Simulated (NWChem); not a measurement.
# C₃H₇N; SMILES NCC=C

```xyz
11

C      0.0385     1.8462    -0.2508
C      0.2494     0.6903     0.3798
C     -0.5496    -0.5652     0.1587
N      0.3477    -1.6898    -0.1428
H     -0.7524     1.9571    -0.9906
H      0.6402     2.7285    -0.0495
H      1.0568     0.5999     1.1063
H     -1.0820    -0.8209     1.0863
H     -1.3234    -0.3751    -0.6069
H      0.7876    -1.5375    -1.0491
H     -0.1905    -2.5509    -0.2226
```
Atoms are numbered in this order, from 1.

Program: NWChem. Medium grid unless said otherwise, to which SCAN and Minnesota functionals are sensitive. The geometry was optimised at B3LYP/6-31G* (spherical d). B3LYP is NWChem's, with the RPA form of VWN correlation. Total energies of different functionals are on different scales.

| level | energy (Ha) | highest occupied level (eV) | orbital gap (eV) | dipole (D) |
|---|---|---|---|---|
| B3LYP/def2-SVP | -173.1243 | -6.44 | 6.68 | 1.29 |
| PBE/def2-SVP | -172.8858 | -5.13 | 4.54 | 1.29 |
| PW91/def2-SVP | -173.0405 | -5.19 | 4.54 | 1.28 |
| r2SCAN0/def2-SVP | -172.9927 | [?] | [?] | 1.35 |
| HCTH/407/def2-SVP | -173.1234 | -5.35 | 4.64 | 1.27 |
| B97-2/def2-SVP | -173.0631 | -6.47 | 6.86 | 1.32 |
| N12/def2-SVP | -173.0812 | -5.04 | 4.66 | 1.29 |

Task: Some entries are withheld; supply them.

Result: 
- r2SCAN0/def2-SVP, highest occupied level (eV): -6.98
- r2SCAN0/def2-SVP, orbital gap (eV): 7.55
